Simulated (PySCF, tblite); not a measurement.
# C2H9BrOSi3: geometry, infrared bands and NMR shifts

What infrared bands and NMR shifts should C2H9BrOSi3 (`O[Si@@H]1[SiH2]C[C@H](Br)[SiH2]1`) show?

The runs use tblite 0.8.0 and PySCF 2.14.0, with density-fitted response routines of our own; the level of theory stands in each step. All values are computed, except where a source is named. Atoms are numbered from 0 throughout.

## Step 1: The starting structure

16 atoms, charge 0, multiplicity 1; geometry from: force field or distance geometry start.

Bonds of the start (Å): O0–Si1 1.71, Si1–Si2 2.24, Si2–C3 1.86, C3–C4 1.48, C4–Br5 1.93, C4–Si6 1.88, Si6–Si1 2.25, O0–H7 0.98, Si1–H8 1.44, Si2–H9 1.46, Si2–H10 1.46, C3–H11 1.11, C3–H12 1.13, C4–H13 1.12, Si6–H14 1.45, Si6–H15 1.46.

## Step 2: Geometry optimisation with GFN2-xTB

Job settings and geometry (Å):

```
{"job": {"kind": "relax", "xc": "GFN2-xTB", "basis": "xTB"}, "charge": 0, "multiplicity": 1}
O      1.221700     1.984200     1.544100
Si     0.658400     1.510100     0.001700
Si    -1.481800     0.860000     0.166600
C     -1.145600    -0.951000     0.432000
C     -0.282300    -1.430000    -0.676100
Br     0.068500    -3.327200    -0.605800
Si     1.373800    -0.550300    -0.556500
H      2.183500     2.147300     1.615700
H      0.884600     2.477600    -1.044400
H     -2.178600     1.048700    -1.107700
H     -2.168100     1.485100     1.296900
H     -2.071600    -1.536500     0.591500
H     -0.523500    -0.990500     1.376400
H     -0.769800    -1.181000    -1.651200
H      1.983800    -0.415100    -1.869600
H      2.239400    -1.122500     0.475000
```

The run is started by

```console
$ OMP_NUM_THREADS=1 python probes_run.py task.json out
```

This one command runs all jobs of the session in turn.

Standard output:

```text
step      E/eV     max force
  0    -604.06770    2.171
  1    -604.28702    0.834
  2    -604.37083    0.667
  3    -604.43175    0.948
  4    -604.53722    0.688
  5    -604.57083    0.488
  6    -604.61140    0.409
  7    -604.65167    0.564
  8    -604.68047    0.476
  9    -604.70145    0.341
 10    -604.71757    0.319
 11    -604.72871    0.359
 12    -604.73688    0.234
 13    -604.74043    0.158
 14    -604.74261    0.136
 15    -604.74537    0.206
 16    -604.74840    0.205
 17    -604.75098    0.121
 18    -604.75266    0.124
 19    -604.75398    0.123
 20    -604.75549    0.159
 21    -604.75706    0.122
 22    -604.75850    0.119
 23    -604.75995    0.140
 24    -604.76159    0.137
 25    -604.76332    0.147
 26    -604.76479    0.122
 27    -604.76578    0.061
 28    -604.76651    0.079
 29    -604.76733    0.077
 30    -604.76828    0.115
 31    -604.76927    0.105
 32    -604.77015    0.087
 33    -604.77093    0.096
 34    -604.77169    0.080
 35    -604.77248    0.105
 36    -604.77329    0.091
 37    -604.77401    0.063
 38    -604.77454    0.051
 39    -604.77497    0.051
 40    -604.77539    0.058
 41    -604.77582    0.053
 42    -604.77633    0.057
 43    -604.77688    0.058
 44    -604.77737    0.064
 45    -604.77778    0.063
 46    -604.77816    0.048
 47    -604.77850    0.053
 48    -604.77877    0.042
 49    -604.77897    0.034
 50    -604.77912    0.038
 51    -604.77927    0.038
 52    -604.77951    0.043
 53    -604.77977    0.046
 54    -604.78001    0.057
 55    -604.78024    0.050
 56    -604.78046    0.037
 57    -604.78068    0.048
 58    -604.78094    0.053
 59    -604.78129    0.058
 60    -604.78179    0.065
 61    -604.78237    0.052
 62    -604.78284    0.041
 63    -604.78318    0.041
 64    -604.78347    0.052
 65    -604.78382    0.052
 66    -604.78427    0.042
 67    -604.78471    0.037
 68    -604.78505    0.038
 69    -604.78527    0.037
 70    -604.78546    0.035
 71    -604.78574    0.033
 72    -604.78604    0.037
 73    -604.78630    0.040
 74    -604.78655    0.038
 75    -604.78689    0.042
 76    -604.78738    0.047
 77    -604.78791    0.050
 78    -604.78825    0.032
 79    -604.78842    0.044
 80    -604.78854    0.025
 81    -604.78862    0.023
 82    -604.78871    0.028
 83    -604.78885    0.037
 84    -604.78901    0.038
 85    -604.78913    0.024
 86    -604.78918    0.016
 87    -604.78921    0.014
 88    -604.78923    0.018
 89    -604.78928    0.020
 90    -604.78934    0.021
 91    -604.78940    0.014
 92    -604.78943    0.011
 93    -604.78944    0.008
```

The steps of the relaxation: (not every step is listed)

```csv
step,energy from step 0 (eV),largest force (eV/Å)
0,0.0000,2.1709
1,-0.2193,0.8345
2,-0.3031,0.6671
3,-0.3641,0.9479
4,-0.4695,0.6880
5,-0.5031,0.4879
6,-0.5437,0.4091
7,-0.5840,0.5638
8,-0.6128,0.4764
16,-0.6807,0.2052
24,-0.6939,0.1365
32,-0.7024,0.0868
40,-0.7077,0.0577
48,-0.7111,0.0423
56,-0.7128,0.0373
64,-0.7158,0.0516
72,-0.7183,0.0373
80,-0.7208,0.0248
88,-0.7215,0.0182
89,-0.7216,0.0202
90,-0.7216,0.0209
91,-0.7217,0.0145
92,-0.7217,0.0110
93,-0.7217,0.0079
```

Distances of close pairs at the start and the end, largest changes first:

```csv
bond,before (Å),after (Å),change (Å)
Si1–Si2,2.243,2.322,+0.079
O0–Si1,1.709,1.633,-0.076
Si1–Si6,2.251,2.326,+0.075
Si2–C3,1.861,1.927,+0.066
C4–Br5,1.931,1.996,+0.065
C4–Si6,1.879,1.928,+0.049
C3–H12,1.132,1.094,-0.038
Si1–H8,1.443,1.474,+0.032
```

The final coordinates are the input of the step that follows.

## Step 3: Infrared spectrum with GFN2-xTB

Job settings and geometry (Å):

```
{"job": {"kind": "ir", "xc": "GFN2-xTB", "basis": "xTB"}, "charge": 0, "multiplicity": 1}
O      1.282163     2.252166     1.321335
Si     0.700941     1.578307    -0.048148
Si    -1.486021     0.932562     0.388961
C     -1.221930    -0.975219     0.342815
C     -0.203671    -1.380283    -0.703615
Br     0.048981    -3.359759    -0.699518
Si     1.524379    -0.550594    -0.497235
H      2.173776     2.573820     1.419715
H      0.940442     2.535615    -1.143435
H     -2.432310     1.277042    -0.683486
H     -2.161742     1.240645     1.652669
H     -2.172842    -1.481678     0.160839
H     -0.880154    -1.312569     1.325665
H     -0.600801    -1.188099    -1.703474
H      2.264621    -0.862279    -1.725272
H      2.216569    -1.270734     0.580774
```

Standard output:

```text
mode    cm-1     km/mol
  1      43.7      0.23
  2     104.1      2.62
  3     135.8      0.99
  4     150.3      1.67
  5     173.1      3.24
  6     184.0      0.11
  7     243.8      2.34
  8     256.7    112.66
  9     284.2      3.30
 10     355.1      5.87
 11     394.4     37.72
 12     426.7      8.70
 13     448.2     11.88
 14     518.9     44.05
 15     526.0    280.55
 16     556.4      8.89
 17     579.4     33.33
 18     630.6     40.38
 19     652.9    128.21
 20     683.1    512.23
 21     706.9     89.16
 22     735.3     51.33
 23     763.7    154.82
 24     791.0    198.49
 25     796.5    237.83
 26     811.1     79.39
 27     875.7    135.15
 28    1051.5     38.44
 29    1082.0     15.04
 30    1168.6     14.59
 31    1234.8     30.27
 32    1282.9     24.07
 33    1492.1      1.74
 34    2121.9    291.25
 35    2186.5    245.90
 36    2205.0    431.49
 37    2226.2    167.81
 38    2232.3    346.62
 39    2928.9     15.44
 40    2945.3     37.30
 41    2966.5     13.01
 42    3656.2      8.61
```

Which atoms move in the most intense modes:

```
cm⁻¹  km/mol                        atoms
 526   280.6  H8 56 %, H10 20 %, Si1 12 %
 683   512.2             H8 37 %, C4 17 %
 791   198.5            H9 39 %, H10 34 %
 796   237.8           H15 41 %, H14 38 %
2122   291.2                      H8 95 %
2186   245.9                      H9 92 %
2205   431.5           H15 80 %, H14 11 %
2232   346.6                     H10 95 %
```

## Step 4: Nuclear shieldings: PBE0/pcSseg-1

Same as in step 3 but for these lines:

```diff
@@ -1,2 +1,2 @@
-{"job": {"kind": "ir", "xc": "GFN2-xTB", "basis": "xTB"}, "charge": 0, "multiplicity": 1}
+{"job": {"kind": "nmr", "xc": "PBE0", "basis": "pcSseg-1"}, "charge": 0, "multiplicity": 1}
 O      1.282163     2.252166     1.321335
```

With the program's defaults for keys left out, this is: GIAO PBE0/pcSseg-1 NMR shielding, non-relativistic, gas phase.

Standard output:

```text
coarse grid: 64360 points
cycle   1  E = -3598.2453596590  dE = -6.235e-01  |g| = 9.992e-01  |ddm| = 3.778e+00
cycle   2  E = -3598.0857077302  dE =  1.597e-01  |g| = 1.220e+00  |ddm| = 1.969e+00
cycle   3  E = -3598.3458452148  dE = -2.601e-01  |g| = 2.613e-01  |ddm| = 1.638e+00
cycle   4  E = -3598.3573715202  dE = -1.153e-02  |g| = 4.510e-02  |ddm| = 2.478e-01
cycle   5  E = -3598.3575993255  dE = -2.278e-04  |g| = 1.984e-02  |ddm| = 4.968e-02
cycle   6  E = -3598.3576974243  dE = -9.810e-05  |g| = 5.153e-03  |ddm| = 2.469e-02
cycle   7  E = -3598.3577039952  dE = -6.571e-06  |g| = 1.917e-03  |ddm| = 6.969e-03
final grid: 130824 points
cycle   8  E = -3598.3577462645  dE =  1.123e-06  |g| = 2.869e-03  |ddm| = 5.063e-03
cycle   9  E = -3598.3577430413  dE =  3.223e-06  |g| = 4.536e-03  |ddm| = 6.854e-03
cycle  10  E = -3598.3577483540  dE = -5.313e-06  |g| = 3.463e-04  |ddm| = 4.336e-03
cycle  11  E = -3598.3577483849  dE = -3.087e-08  |g| = 2.297e-05  |ddm| = 3.456e-04
cycle  12  E = -3598.3577483850  dE = -1.237e-10  |g| = 6.956e-06  |ddm| = 3.386e-05
converged SCF energy = -3598.3577483850

GIAO shielding tensors (ppm)
atom      isotropic    diamagn.    paramagn.     s11        s22        s33       span
  0 O      344.437     384.129     -39.692    281.249    350.653    401.410    120.161
  1 Si     352.970     877.992    -525.023    265.537    338.356    455.016    189.479
  2 Si     422.527     880.233    -457.706    394.717    400.983    471.881     77.163
  3 C      162.173     252.041     -89.868    139.155    162.120    185.243     46.087
  4 C      137.050     250.132    -113.082     92.269    138.170    180.711     88.442
  5 Br    2031.184    3122.052   -1090.868   1445.365   1686.930   2961.257   1515.893
  6 Si     403.145     880.188    -477.043    354.954    386.989    467.493    112.539
  7 H       31.543      29.524       2.019     22.885     25.680     46.064     23.179
  8 H       25.533      28.496      -2.963     22.147     24.926     29.527      7.380
  9 H       27.951      29.091      -1.141     24.022     25.931     33.899      9.877
 10 H       27.401      28.702      -1.301     23.892     24.847     33.463      9.571
 11 H       29.497      30.094      -0.597     23.395     29.774     35.322     11.927
 12 H       30.058      31.279      -1.221     25.307     30.193     34.674      9.367
 13 H       28.346      30.988      -2.642     22.569     29.345     33.125     10.556
 14 H       27.542      29.080      -1.538     23.559     26.232     32.836      9.276
 15 H       27.491      29.238      -1.747     23.718     27.033     31.722      8.004
```

Wall time 66 s (1 thread of Arm Neoverse N1, shared host); peak memory 0.87 GiB.

The references, computed at this level on geometries of the same kind, shield at (ppm): 1H TMS 31.72, 13C TMS 186.9, 29Si TMS 349.2, 17O H2O 336.1, 79Br HBr 2622. Their shielding less the atom's gives the shift. The references are single molecules in the gas phase, so shifts against H2O, NH3, PH3, H3PO4 or CFCl3 are not on the usual liquid scales and can be off by tens of ppm.

```csv
atoms,environment,σ (ppm),δ (ppm),δ scaled to CDCl3
C4,sp3 CH bonded to Br and Si,137.1,49.9,31.9
C3,sp3 CH2 bonded to Si,162.2,24.8,22.2
H8,"hydrogen on a silicon bonded to O, 2 Si, in a 5-membered ring",25.53,6.18,–
H10,"hydrogen on a silicon bonded to C, Si, in a 5-membered ring",27.40,4.32,–
H15,"hydrogen on a silicon bonded to C, Si, in a 5-membered ring",27.49,4.23,–
H14,"hydrogen on a silicon bonded to C, Si, in a 5-membered ring",27.54,4.17,–
H9,"hydrogen on a silicon bonded to C, Si, in a 5-membered ring",27.95,3.77,–
H13,hydrogen on an sp3 CH bonded to Br and Si,28.35,3.37,3.28
H11,hydrogen on an sp3 CH2 bonded to Si,29.50,2.22,2.20
H12,hydrogen on an sp3 CH2 bonded to Si,30.06,1.66,1.67
H7,hydrogen on an oxygen bonded to Si,31.54,0.17,–
O0,"oxygen bonded to Si, H",344.4,-8.4,–
Si1,"silicon bonded to O, 2 Si, H, in a 5-membered ring",353.0,-3.8,–
Si6,"silicon bonded to C, Si, 2 H, in a 5-membered ring",403.1,-54.0,–
Si2,"silicon bonded to C, Si, 2 H, in a 5-membered ring",422.5,-73.4,–
Br5,bromine bonded to C,2031,591,–
```

The scaled column applies a straight-line fit of computed shieldings to shifts measured in CDCl3, with any fitted terms for Cl, Br or S neighbours (root-mean-square error 0.16 ppm for H, 1.9 ppm for C).

The run also stored atomic charges by several schemes (e):

| atoms | Mulliken | IAO | Hirshfeld | ESP fit |
| --- | --- | --- | --- | --- |
| O0 | -0.56 | -0.79 | -0.31 | -0.71 |
| Si1 | 0.42 | 0.60 | 0.25 | 0.48 |
| Si2 | 0.34 | 0.44 | 0.25 | 0.33 |
| C3 | -0.45 | -0.52 | -0.17 | -0.25 |
| C4 | -0.53 | -0.37 | -0.09 | -0.49 |
| Br5 | -0.15 | -0.11 | -0.07 | -0.10 |
| Si6 | 0.38 | 0.40 | 0.21 | 0.16 |

Mayer bond orders: O0–Si1 0.98, Si1–Si2 0.87, Si2–C3 0.87, C3–C4 1.00, C4–Br5 0.98, C4–Si6 0.80, Si6–Si1 0.85.

Ring of atoms Si1, Si2, C3, C4, Si6: NICS(0) -2.9, NICS(1) -2.9, NICS(1)zz 1.5 ppm (means of both faces; NICS(1) differs between them: -4.5 and -1.4).

## Step 5: What came out

```
                                 quantity                                                     value
strongest single infrared mode (GFN2-xTB)                                      683 cm⁻¹, 512 km/mol
             zero-point energy (GFN2-xTB)                                             62.3 kcal/mol
   13C shifts against TMS (PBE0/pcSseg-1)                                            49.9, 24.8 ppm
    1H shifts against TMS (PBE0/pcSseg-1)  6.18, 4.32, 4.23, 4.17, 3.77, 3.37, 2.22, 1.66, 0.17 ppm
   17O shifts against H2O (PBE0/pcSseg-1)                                                  -8.4 ppm
  29Si shifts against TMS (PBE0/pcSseg-1)                                    -3.8, -54.0, -73.4 ppm
  79Br shifts against HBr (PBE0/pcSseg-1)                                                   591 ppm
```

**Reading.** Over 93 steps the energy fell by 0.722 eV; of the close pairs, Si1–Si2 changed most, 2.243 to 2.322 Å. No mode is imaginary among the 42: a minimum at this level. The strongest single mode, at 683 cm⁻¹, is spread over many atoms; the largest shares are those of H8, C4. Unscaled tight-binding wavenumbers are off by several per cent, some by more. Its intensities can rank the bands wrongly. C4 stands next to heavy halogen, whose spin-orbit shielding this run leaves out, so the computed shift lies too far downfield, most of all for carbon beside Br or I. At PBE0/pcSseg-1: The widest tensor belongs to Br5: span 1516 ppm, with a paramagnetic part of -1091 ppm. Spin-orbit coupling is left out, which matters for shieldings and couplings at and beside the heavy atoms.
